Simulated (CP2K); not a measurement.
# CH4ClGe (SMILES [CH3][GeH][Cl]) at GFN2-xTB

Aim: the vertical ionisation energy of CH4ClGe at GFN2-xTB, from 2 runs. 

The results are computed with CP2K 2026.2.

1 further run of the same task is left out (set aside as unsound or not needed). Runs told in other sessions of the task aren't counted.

### 1 Starting point

The species is CH4ClGe (7 atoms), meant as a doublet with charge 0. SMILES: `[CH3][GeH][Cl]`. Geometry: relaxed at PBE0-D4/def2-TZVP.

Bond lengths: C1–Ge2 1.957 Å, Ge2–Cl3 2.169 Å, C1–H4 1.092 Å, C1–H5 1.089 Å, C1–H6 1.091 Å, Ge2–H7 1.553 Å. Angles: C1–Ge2–Cl3 107.0°, C1–Ge2–H7 112.6°, Cl3–Ge2–H7 105.6°, Ge2–C1–H4 108.6°, Ge2–C1–H5 110.0°, Ge2–C1–H6 109.8°, H4–C1–H5 109.4°, H4–C1–H6 109.5°, H5–C1–H6 109.6°.

### 2 A single-point energy at GFN2-xTB

molecule.xyz reads:

```xyz
7

C     -0.733100     0.438400    -0.261900
Ge     0.705400    -0.885500    -0.183100
Cl     1.017000    -1.361700     1.909500
H     -0.433400     1.314500     0.317300
H     -1.646200     0.021400     0.160800
H     -0.909900     0.729400    -1.298200
H      2.061400    -0.324500    -0.690100
```

run.inp reads:

```
&GLOBAL
 PROJECT_NAME run
 RUN_TYPE ENERGY
 PRINT_LEVEL MEDIUM
&END GLOBAL

&FORCE_EVAL
 METHOD QUICKSTEP
 &DFT
  MULTIPLICITY 2
  LSD T
  &QS
   METHOD XTB
   EPS_DEFAULT 1.0E-10
   &XTB
    GFN_TYPE TBLITE
    &TBLITE
     METHOD GFN2
    &END TBLITE
    CHECK_ATOMIC_CHARGES F
   &END XTB
  &END QS
  &POISSON
   PERIODIC NONE
   POISSON_SOLVER ANALYTIC
  &END POISSON
  &SCF
   SCF_GUESS ATOMIC
   EPS_SCF 1.0E-07
   MAX_SCF 150
   ADDED_MOS 4
   &DIAGONALIZATION
    ALGORITHM STANDARD
   &END DIAGONALIZATION
   &MIXING
    METHOD DIRECT_P_MIXING
    ALPHA 0.4
   &END MIXING
   &SMEAR ON
    METHOD FERMI_DIRAC
    ELECTRONIC_TEMPERATURE [K] 300
    FIXED_MAGNETIC_MOMENT 1.0
   &END SMEAR
  &END SCF
  &PRINT
   &MOMENTS
    PERIODIC F
    REFERENCE COM
    MAX_MOMENT 1
   &END MOMENTS
   &MO ON
    ENERGIES T
    OCCUPATION_NUMBERS T
    NDIGITS 6
    &EACH
     QS_SCF 0
    &END EACH
    ADD_LAST NUMERIC
   &END MO
   &HIRSHFELD OFF
   &END HIRSHFELD
  &END PRINT
 &END DFT
 &SUBSYS
  &CELL
   ABC 13.7 12.7 13.2
   PERIODIC NONE
  &END CELL
  &TOPOLOGY
   COORD_FILE_NAME molecule.xyz
   COORD_FILE_FORMAT XYZ
   &CENTER_COORDINATES
   &END CENTER_COORDINATES
  &END TOPOLOGY
 &END SUBSYS
&END FORCE_EVAL
```

Command:

```bash
OMP_NUM_THREADS=1 cp2k.psmp -i run.inp > run.out 2>&1
```

Log:

```text
CP2K| version string:                                       CP2K version 2026.2
[...]
 GLOBAL| Method name                                                        CP2K
[...]
 GLOBAL| Run type                                                         ENERGY
[...]
                             - Atoms:                                          7
[...]
                             - Spherical basis functions:                     26
[...]
 Number of electrons:                                                         10
[...]
  *** SCF run converged in    18 steps ***
[...]
  Fermi energy:                                                -0.27111408857108
[...]
 TB_DIPOLE| Moment [Debye]         -0.91847894       0.78316473      -1.98445529
 TB_DIPOLE| Derivative [a.u.]       0.00000000       0.00000000       0.00000000
[...]
 ENERGY| Total FORCE_EVAL ( QS ) energy [hartree]            -10.662794522768984
[...]
```

Run time: 1.1 s. Hardware: 1 thread of AMD EPYC 7B13 (Zen 3), shared host; peak memory 0.19 GiB.

### 3 The singlet cation at the same level

molecule.xyz is that of step 2.

calc.inp reads:

```
&GLOBAL
    PROJECT_NAME calc
    RUN_TYPE ENERGY
    PRINT_LEVEL MEDIUM
&END GLOBAL

&FORCE_EVAL
    METHOD QS
    &DFT
        CHARGE 1
        MULTIPLICITY 1
        # Quickstep
        &QS
            METHOD XTB
            EPS_DEFAULT 1.0E-10
            &XTB
                GFN_TYPE TBLITE
                &TBLITE
                    METHOD GFN2
                &END TBLITE
                CHECK_ATOMIC_CHARGES F
            &END XTB
        &END QS
        # no periodic images
        &POISSON
            PERIODIC NONE
            POISSON_SOLVER ANALYTIC
        &END POISSON
        &SCF
            SCF_GUESS ATOMIC
            EPS_SCF 1.0E-07
            MAX_SCF 150
            ADDED_MOS 4
            &DIAGONALIZATION
                ALGORITHM STANDARD
            &END DIAGONALIZATION
            &MIXING
                METHOD DIRECT_P_MIXING
                ALPHA 0.4
            &END MIXING
        &END SCF
        &PRINT
            &MOMENTS
                PERIODIC F
                REFERENCE COM
                MAX_MOMENT 1
            &END MOMENTS
            &MO ON
                ENERGIES T
                OCCUPATION_NUMBERS T
                NDIGITS 6
                &EACH
                    QS_SCF 0
                &END EACH
                ADD_LAST NUMERIC
            &END MO
            &HIRSHFELD OFF
            &END HIRSHFELD
        &END PRINT
    &END DFT
    # atoms, cell and kinds
    &SUBSYS
        # vacuum box
        &CELL
            ABC [angstrom] 13.7 12.7 13.2
            PERIODIC NONE
        &END CELL
        &TOPOLOGY
            COORD_FILE_NAME molecule.xyz
            COORD_FILE_FORMAT XYZ
            &CENTER_COORDINATES
            &END CENTER_COORDINATES
        &END TOPOLOGY
    &END SUBSYS
&END FORCE_EVAL
```

Command:

```bash
OMP_NUM_THREADS=1 cp2k.psmp -i calc.inp > calc.out 2>&1
```

Log:

```text
CP2K| version string:                                       CP2K version 2026.2
[...]
 GLOBAL| Method name                                                        CP2K
[...]
 GLOBAL| Run type                                                         ENERGY
[...]
                             - Atoms:                                          7
[...]
                             - Spherical basis functions:                     26
[...]
 Number of electrons:                                                         18
[...]
  *** SCF run converged in    26 steps ***
[...]
  Fermi energy:                                                -0.59726647446974
[...]
 TB_DIPOLE| Moment [Debye]         -1.47586344       2.95654740      -2.25101416
 TB_DIPOLE| Derivative [a.u.]       0.00000000       0.00000000       0.00000000
[...]
 ENERGY| Total FORCE_EVAL ( QS ) energy [hartree]            -10.209770907276525
[...]
```

Run time: 1 s. Hardware: 1 thread of AMD EPYC 7B13 (Zen 3), shared host; peak memory 0.19 GiB.

### 4 Summary of results

At GFN2-xTB:

| quantity | value |
| --- | --- |
| doublet CH4ClGe: total energy | -10.66279 Eh |
| doublet CH4ClGe: dipole moment (from atomic charges alone) | 2.32 D |
| doublet CH4ClGe: HOMO energy (highest over α and β) | -9.32 eV |
| doublet CH4ClGe: LUMO energy (lowest over α and β) | -8.93 eV |
| doublet CH4ClGe: dispersion energy | -9.34 kJ/mol |
| singlet cation: total energy | -10.20977 Eh |
| singlet cation: HOMO energy | -17.26 eV |
| singlet cation: LUMO energy | -15.36 eV |
| singlet cation: HOMO–LUMO gap | 1.90 eV |
| singlet cation: dispersion energy | -7.49 kJ/mol |
| vertical ionisation energy (to the singlet cation) | 12.327 eV |

What this shows: Removing an electron at fixed nuclei costs 12.33 eV (1189 kJ/mol). Only the singlet of the ionised species was computed; a triplet could lie lower. No empirical shift is applied, and without it xTB methods put this difference several eV too high. The dipole (doublet CH4ClGe) comes from point charges on the atoms alone, without atomic dipoles, so it is partial.
